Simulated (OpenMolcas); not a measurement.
# GaHCl2O (SMILES [OH][Ga]([Cl])[Cl]): a chain of runs

Aim: the energy (HF/ANO-R0), then a single-point energy (CASSCF(2,2)/ANO-R1), then the energy along one coordinate (CASPT2(2,2)/ANO-R1), then an energy scan (SC-NEVPT2(2,2)/ANO-R1), then an energy scan (MC-PDFT[tPBE](2,2)/ANO-R1) of GaHCl2O. 

Program for the calculation: OpenMolcas 26.06.

**1. The structure to begin with**

GaHCl2O: 5 atoms, total charge 0, spin state singlet. SMILES: `[OH][Ga]([Cl])[Cl]`. The coordinates come from a PBE0-D4/def2-TZVP relaxation.

Bond lengths: O1–Ga2 1.765 Å, Ga2–Cl3 2.109 Å, Ga2–Cl4 2.123 Å, O1–H5 0.961 Å. Angles: O1–Ga2–Cl3 118.8°, O1–Ga2–Cl4 120.6°, Cl3–Ga2–Cl4 120.6°, Ga2–O1–H5 112.9°.

**2. The energy at HF/ANO-R0 (sfX2C) (run 1)**

File input.xyz:

```xyz
5

O      0.254500     1.354600     0.245900
Ga     0.118500    -0.394500     0.056800
Cl     1.500000    -1.634900     1.057700
Cl    -1.407900    -1.236300    -1.155800
H     -0.415200     1.837400    -0.246000
```

File step1.inp:

```
&gateway
  coord
  input.xyz
  basis
  ANO-R0
  group
  NoSym

&seward

&scf
  prorbitals
  0

&localisation
  occupied
  freeze
  pipek-mezey

&localisation
  fileorb
  $Project.LocOrb
  virtual
  pipek-mezey
```

The run is started by

```bash
$ export MOLCAS_MEM=1860
$ pymolcas step1.inp > step1.log
```

Standard output, shortened:

```text
--- Start Module: gateway ---
[...]
--- Stop Module: gateway /rc=_RC_ALL_IS_WELL_ ---
[...]
      Basis functions           42
[...]
       Convergence after  12 Iterations
[...]
::    Total SCF energy                              -2939.3576005412
[...]
      Total spin, S                                     0.0000000000
[...]
      Total electronic charge=   74.000000
      Total            charge=   -0.000000
[...]
      Dipole Moment (debye):
      Origin of the operator (angstrom)=    0.0965   -0.6677    0.0268
                   X= -6.9473E-01               Y=  2.0089E+00               Z= -4.3809E-01           Total=  2.1703E+00
      Quadrupole Moment (debye*angstrom):
[...]
--- Start Module: localisation ---
[...]
--- Stop Module: localisation /rc=_RC_ALL_IS_WELL_ ---
--- Start Module: localisation ---
[...]
--- Stop Module: localisation /rc=_RC_ALL_IS_WELL_ ---
[...]
```

It took 4.2 s on 1 thread of Arm Neoverse V2, shared host; peak memory 0.41 GiB.

**3. The energy at CASSCF(2,2)/ANO-R1 (sfX2C, RICD fitting) (run 2)**

input.xyz is that of step 2.

File step2.inp:

```
&GATEWAY
  COORD
  input.xyz
  BASIS
  ANO-R0
  GROUP
  NoSym

&SEWARD

&RASSCF
  FILEORB
  $CurrDir/step1.LocOrb
  ALTER
  2
  1 31 37
  1 38 41
  SPIN
  1
  NACTEL
  2 0 0
  INACTIVE
  36
  RAS2
  2
  ORBLISTING
  Nothing
>>> COPY $Project.RunFile RUNFIL1
>>> COPY $Project.RasOrb INPORB

&GATEWAY
  COORD
  input.xyz
  BASIS
  ANO-R1
  GROUP
  NoSym
  RICD

&SEWARD
>>> COPY $Project.RunFile RUNFIL2

&EXPBAS

&RASSCF
  FILEORB
  $Project.ExpOrb
  SPIN
  1
  NACTEL
  2 0 0
  INACTIVE
  36
  RAS2
  2
  ORBLISTING
  Nothing
```

The run is started by

```bash
$ export MOLCAS_MEM=1860
$ pymolcas step2.inp > step2.log
```

Standard output, shortened:

```text
--- Start Module: gateway ---
[...]
      Basis functions           42
[...]
      Number of active orbitals                  2
[...]
      Spin quantum number                      0.0
[...]
      Active orbitals                            2
[...]
      Number of CSFs                             3
[...]
      Number of root(s) required                 1
[...]
      Convergence after 12 iterations
[...]
      printout of CI-coefficients larger than  0.05 for root  1
      energy=   -2939.364942
      conf/sym  11     Coeff  Weight
             1  20   0.99575 0.99152
             3  02  -0.09211 0.00848
      Natural orbitals and occupation numbers for root  1
      sym 1:   1.983031   0.016969
      ************************************************************************************************************************
      *                                                    Final results                                                     *
[...]
::    RASSCF root number  1 Total energy:  -2939.36494210
[...]
      Basis functions           94
[...]
      Convergence after 21 iterations
[...]
::    RASSCF root number  1 Total energy:  -2939.78363098
[...]
      Total electronic charge=   74.000000
      Total            charge=   -0.000000
[...]
```

Run time: 18 s. Hardware: 1 thread of Arm Neoverse V2, shared host; peak memory 0.41 GiB.

**4. An energy scan at CASPT2(2,2)/ANO-R1 (sfX2C, RICD fitting, ipea shift 0.25 Eh, pt2 variant SS) (run 3)**

File step3.input:

```
* Cl2GaHO CASPT2
>>> EXPORT MOLCAS_PRINT=2
>>> COPY $CurrDir/step2.RasOrb $Project.RasOrb
>>> ForEach K in (1, 2, 3, 4, 5, 6, 7, 8, 9)

&GATEWAY
  Coord=$CurrDir/point$K.xyz
  Basis=ANO-R1
  Group=NoSym
  RICD

&SEWARD

&RASSCF
  FileOrb=$Project.RasOrb
  Spin=1
  Nactel=2 0 0
  Inactive=36
  Ras2=2
  OrbListing=Nothing

&CASPT2
  Imaginary=0.2
  Frozen=20
>>> EndDo
```

The run is started by

```bash
$ export MOLCAS_MEM=1860
$ pymolcas step3.input > step3.log
```

Standard output:

```text
--- Start Module: gateway ---

                                              &GATEWAY

                       available to each process: 1.9 GB of memory, 1 thread

++    Symmetry information:
      ---------------------

                    Character Table for C1

                             E
                    a        1  x, y, xy, Rz, z, xz, Ry, yz, Rx, I
--

++    Basis set information:
      ----------------------

      Basis set label: O.ANO-R...3S2P1D.

      Electronic valence basis set:
      ------------------
      Associated Effective Charge   8.000000 au
      Associated Actual Charge      8.000000 au
      Nuclear Model: Finite nucleus - Gaussian distribution
        Gaussian exponent, Xi/bohr**(-2):  5.86314E+08

      Shell  nPrim  nBasis  Cartesian Spherical Contaminant
         s      13       3        X
         p       8       2        X
         d       4       1                 X

      Basis set label: GA.ANO-R...5S4P3D1F.

      Electronic valence basis set:
      ------------------
      Associated Effective Charge  31.000000 au
      Associated Actual Charge     31.000000 au
      Nuclear Model: Finite nucleus - Gaussian distribution
        Gaussian exponent, Xi/bohr**(-2):  2.62670E+08

      Shell  nPrim  nBasis  Cartesian Spherical Contaminant
         s      20       5        X
         p      15       4        X
         d       9       3                 X
         f       6       1                 X

      Basis set label: CL.ANO-R...4S3P1D.

      Electronic valence basis set:
      ------------------
      Associated Effective Charge  17.000000 au
      Associated Actual Charge     17.000000 au
      Nuclear Model: Finite nucleus - Gaussian distribution
        Gaussian exponent, Xi/bohr**(-2):  3.84638E+08

      Shell  nPrim  nBasis  Cartesian Spherical Contaminant
         s      17       4        X
         p      11       3        X
         d       7       1                 X

      Basis set label: H.ANO-R...2S1P.

      Electronic valence basis set:
      ------------------
      Associated Effective Charge   1.000000 au
      Associated Actual Charge      1.000000 au
      Nuclear Model: Finite nucleus - Gaussian distribution
        Gaussian exponent, Xi/bohr**(-2):  2.12482E+09

      Shell  nPrim  nBasis  Cartesian Spherical Contaminant
         s       7       2        X
         p       4       1        X
--

++    Molecular structure info:
      -------------------------

                    ************************************************
                    **** Cartesian Coordinates / bohr, angstrom ****
                    ************************************************

     Center  Label                x              y              z                     x              y              z
        1      O1               0.742403       2.325060       0.654117              0.392863       1.230369       0.346144
        2      GA2              0.485401      -0.980260       0.296770              0.256863      -0.518731       0.157044
        3      CL3              2.834589      -3.089513       1.998763              1.500000      -1.634900       1.057700
        4      CL4             -2.399077      -2.571031      -1.994712             -1.269537      -1.360531      -1.055556
        5      H5              -0.523146       3.237420      -0.275439             -0.276837       1.713169      -0.145756

                    ***************************************
                    *    InterNuclear Distances / bohr    *
                    ***************************************

               1 O1            2 GA2           3 CL3           4 CL4           5 H5
    1 O1       0.000000
    2 GA2      3.334500        0.000000
    3 CL3      5.958433        3.586700        0.000000
    4 CL4      6.391941        4.012687        6.603630        0.000000
    5 H5       1.816065        4.374176        7.515083        6.341382        0.000000

                    *******************************************
                    *    InterNuclear Distances / angstrom    *
                    *******************************************

               1 O1            2 GA2           3 CL3           4 CL4           5 H5
    1 O1       0.000000
    2 GA2      1.764541        0.000000
    3 CL3      3.153067        1.898000        0.000000
    4 CL4      3.382469        2.123422        3.494491        0.000000
    5 H5       0.961020        2.314714        3.976811        3.355715        0.000000
--

            Nuclear Potential Energy            456.93962955 au

--- Stop Module: gateway /rc=_RC_ALL_IS_WELL_ ---
--- Module gateway spent 2 seconds ---

--- Start Module: seward ---

                                              &SEWARD

                       available to each process: 1.9 GB of memory, 1 thread

               SEWARD will generate:
                  Multipole Moment integrals up to order  2
                  Kinetic Energy integrals
                  Nuclear Attraction integrals (finite nuclei - Gaussian type)
                  One-Electron Hamiltonian integrals
                  Velocity integrals
                  Relativistic X2C integrals
                  Orbital angular momentum around (  0.3852  -1.4439   0.1975 )
                  Velocity quadrupole around (  0.3852  -1.4439   0.1975 )
                  Atomic mean-field integrals
                  RI decomposed two-electron repulsion integrals stored Cholesky style
                   - acCD auxiliary basis
                   - CD Threshold:   1.00E-04

[... 113 lines left out ...]
      Convergence after 17 iterations
[... 12 lines left out ...]
      conf/sym  11     Coeff  Weight
[... 14 lines left out ...]
      RASSCF energy for state  1                  -2939.75996473
[... 42 lines left out ...]
      Dipole Moment (debye):
[... 123 lines left out ...]
      Imaginary shift                            0.20
[... 49 lines left out ...]
      Total energy:           -2940.6736083116
[... 270 lines left out ...]
                                         RASSCF iterations: Energy and convergence statistics
[... 22 lines left out ...]
      energy=   -2939.783628
[... 11 lines left out ...]
++    Final optimization conditions:
[... 17 lines left out ...]
      Von Neumann Entropy (Root   1) =  0.05314
[... 110 lines left out ...]
 ###    WARNING: User changed nr of frozen orbitals.                         ###
[... 89 lines left out ...]
      Reference energy:       -2939.7836279959
[... 207 lines left out ...]
      Nuclear repulsion energy =  423.44052907
[... 90 lines left out ...]
      printout of CI-coefficients larger than  0.05 for root  1
[... 9 lines left out ...]
      *                                                    Final results                                                     *
[... 19 lines left out ...]
::    RASSCF root number  1 Total energy:  -2939.77500707
[... 99 lines left out ...]
      Spin density orbitals for root   1 are written to the SPDORB.1 file
[... 97 lines left out ...]
  FINAL CASPT2 RESULT:
[... 30 lines left out ...]
::    CASPT2 Root  1     Total energy:  -2940.67785328
[... 268 lines left out ...]
      Note: transformation to natural orbitals
[... 8 lines left out ...]
      Natural orbitals and occupation numbers for root  1
[... 20 lines left out ...]
      Final state energy(ies):
[... 102 lines left out ...]
      Natural orbitals for root   1 are written to the RASORB.1 file
[... 72 lines left out ...]
 Compute H0 matrices for state    1
[... 33 lines left out ...]
      Reference weight:           0.81373
[... 283 lines left out ...]
      Convergence after 13 iterations
[... 12 lines left out ...]
      conf/sym  11     Coeff  Weight
[... 14 lines left out ...]
      RASSCF energy for state  1                  -2939.69952416
[... 42 lines left out ...]
      Dipole Moment (debye):
[... 124 lines left out ...]
      Imaginary shift                            0.20
[... 48 lines left out ...]
      Total energy:           -2940.5954071954
[... 274 lines left out ...]
                                         RASSCF iterations: Energy and convergence statistics
[... 22 lines left out ...]
      energy=   -2939.666331
[... 11 lines left out ...]
++    Final optimization conditions:
[... 17 lines left out ...]
      Von Neumann Entropy (Root   1) =  0.70356
[... 111 lines left out ...]
 ###    WARNING: User changed nr of frozen orbitals.                         ###
[... 86 lines left out ...]
      Reference energy:       -2939.6663311144
[... 209 lines left out ...]
      Nuclear repulsion energy =  349.59434510
[... 90 lines left out ...]
      printout of CI-coefficients larger than  0.05 for root  1
[... 9 lines left out ...]
      *                                                    Final results                                                     *
[... 19 lines left out ...]
::    RASSCF root number  1 Total energy:  -2939.65321484
[... 100 lines left out ...]
      Spin density orbitals for root   1 are written to the SPDORB.1 file
[... 95 lines left out ...]
  FINAL CASPT2 RESULT:
[... 30 lines left out ...]
::    CASPT2 Root  1     Total energy:  -2940.54260695
[... 268 lines left out ...]
      Note: transformation to natural orbitals
[... 8 lines left out ...]
      Natural orbitals and occupation numbers for root  1
[... 20 lines left out ...]
      Final state energy(ies):
[... 102 lines left out ...]
      Natural orbitals for root   1 are written to the RASORB.1 file
[... 72 lines left out ...]
 Compute H0 matrices for state    1
[... 31 lines left out ...]
      Reference weight:           0.81713
[... 285 lines left out ...]
      Convergence after  7 iterations
[... 12 lines left out ...]
      conf/sym  11     Coeff  Weight
[... 14 lines left out ...]
      RASSCF energy for state  1                  -2939.65001102
[... 42 lines left out ...]
      Dipole Moment (debye):
[... 51 lines left out ...]
      NBO located      1.000 non-bonded electrons on atom GA2
      NBO located      1.001 non-bonded electrons on atom CL3
      NBO located      1.000 non-bonded electrons on atom CL3
      NBO located      1.000 non-bonded electrons on atom CL3
      NBO located      1.000 non-bonded electrons on atom CL3
      NBO located      1.000 non-bonded electrons on atom CL3
      NBO located      1.000 non-bonded electrons on atom CL3
      NBO located      0.999 non-bonded electrons on atom CL4
      NBO located      1.000 non-bonded electrons on atom CL4
      NBO located      1.000 non-bonded electrons on atom CL4
      NBO located      1.000 non-bonded electrons on atom CL4
      NBO located      1.000 non-bonded electrons on atom CL4
      The remaining   11.987 electrons are to be considered as diffuse
--

--

      Average orbitals are written to the RASORB file
      Natural orbitals for root   1 are written to the RASORB.1 file
      Spin density orbitals for root   1 are written to the SPDORB.1 file

--- Stop Module: rasscf /rc=_RC_ALL_IS_WELL_ ---
--- Module rasscf spent 2 seconds ---

--- Start Module: caspt2 ---

                                              &CASPT2

                       available to each process: 1.9 GB of memory, 1 thread

 ###############################################################################
 ###    WARNING: User changed nr of frozen orbitals.                         ###
 ###############################################################################

++    Wave function specifications:
      -----------------------------

      Number of closed shell electrons          32
      Number of electrons in active shells       2
      Max number of holes in RAS1 space          0
      Max number of electrons in RAS3 space      0
      Number of inactive orbitals               16
      Number of active orbitals                  2
      Number of secondary orbitals              56
      Spin quantum number                      0.0
      State symmetry                             1
      Number of CSFs                             3
      Number of CASSCF root(s) available         1
      CASPT2 state passed to geometry opt.       1
      A file JOBMIX will be created
      This is a CASSCF or RASSCF reference function
--

++    Orbital specifications:
      -----------------------

      Symmetry species                           1
                                                 a
      Frozen orbitals                           20
      Inactive orbitals                         16
      Active orbitals                            2
      Secondary orbitals                        56
      Deleted orbitals                           0
      Number of basis functions                 94
--

++    CASPT2 specifications:
      ----------------------

      Type of calculation                        SS-CASPT2
      Fock operator                              state-specific
      IPEA shift                                 0.25
      Real shift                                 0.00
      Imaginary shift                            0.20
      The input orbitals will be transformed to quasi-canonical
--

--------------------------------------------------------------------------------
 Estimated memory requirements:
  POLY3 :                   250070
  RHS:                      706016
  SIGMA :                   684112
  PRPCTL:                        0
 Available workspace:    232486068

++ CASPT2 computation for group   1

********************************************************************************
 Multi-State initialization phase begins for group   1
--------------------------------------------------------------------------------
********************************************************************************
 Compute H0 matrices for state    1
--------------------------------------------------------------------------------
--------------------------------------------------------------------------------
 H0 matrices have been computed.

********************************************************************************
  CASPT2 EQUATION SOLUTION
--------------------------------------------------------------------------------

  Total nr of CASPT2 parameters:
   Before reduction:      545480
   After  reduction:      536340

 Variance of |WF0>:       5.8460102209

 The contributions to the second order correlation energy in atomic units.
-----------------------------------------------------------------------------------------------------------------------------
  IT.      VJTU        VJTI        ATVX        AIVX        VJAI        BVAT        BJAT        BJAI        TOTAL       RNORM
-----------------------------------------------------------------------------------------------------------------------------
   1     0.000000   -0.000002   -0.000000   -0.010480   -0.024395   -0.000006   -0.056084   -0.793261   -0.884228    0.000451
   2     0.000000   -0.000002   -0.000000   -0.010499   -0.024402   -0.000006   -0.056093   -0.793269   -0.884270    0.000036
   3     0.000000   -0.000002   -0.000000   -0.010499   -0.024402   -0.000006   -0.056092   -0.793269   -0.884271    0.000003
-----------------------------------------------------------------------------------------------------------------------------

  FINAL CASPT2 RESULT:

      Reference energy:       -2939.6500110157
      E2 (Non-variational):      -0.8842702402
      Shift correction:          -0.0032732357
      E2 (Variational):          -0.8875434759
      Total energy:           -2940.5375544916
      Residual norm:              0.0000001321
      Reference weight:           0.81732

      Contributions to the CASPT2 correlation energy
      Active & Virtual Only:         -0.0000063362
      One Inactive Excited:          -0.0665914138
      Two Inactive Excited:          -0.8176724903

++ Denominators, etc.
--------------------------------------------------------------------------------------------------------------
 Report on small energy denominators, large coefficients, and large energy contributions.
CASE  SYMM ACTIVE-MIX  NON-ACTIVE INDICES          DENOMINATOR     RHS VALUE       COEFFICIENT     CONTRIBUTION
VJTU     1  Mu1.0001  In1.033                       0.28659290      0.00000002     -0.00000004     -0.00000000
VJTU     1  Mu1.0001  In1.034                       0.28655419     -0.00000243      0.00000431     -0.00000000
VJTU     1  Mu1.0001  In1.035                       0.26417855     -0.00000000     -0.00000006      0.00000000
[... 31 lines of this table left out ...]
BJAIM    1  Se1.051 In1.035 Se1.057 In1.036         2.34288354     -0.05943507      0.02519703     -0.00149759
--

   (Skipping property calculation,
    use PROP keyword to activate)
--

  Total CASPT2 energies:
::    CASPT2 Root  1     Total energy:  -2940.53755449

  A NEW JOBIPH FILE NAMED 'JOBMIX' IS PREPARED.
********************************************************************************
--- Stop Module: caspt2 /rc=_RC_ALL_IS_WELL_ ---
--- Module caspt2 spent 1 second ---

>>> END FOREACH

.##################.
.# Happy landing! #.
.##################.

    Timing: Wall=112.47 User=103.68 System=7.54
```

Run time: 1.9 min. Hardware: 1 thread of Arm Neoverse V2, shared host; peak memory 0.16 GiB.

The scan, from its lowest point:

```csv
Cl3–Ga2 (Å),energy (kJ/mol)
1.898,47.1
2.109,0.0
2.320,36.0
2.637,131.1
3.058,252.5
3.586,348.1
4.218,391.1
5.062,402.4
6.328,404.3
```

[end of part 1 of 3]
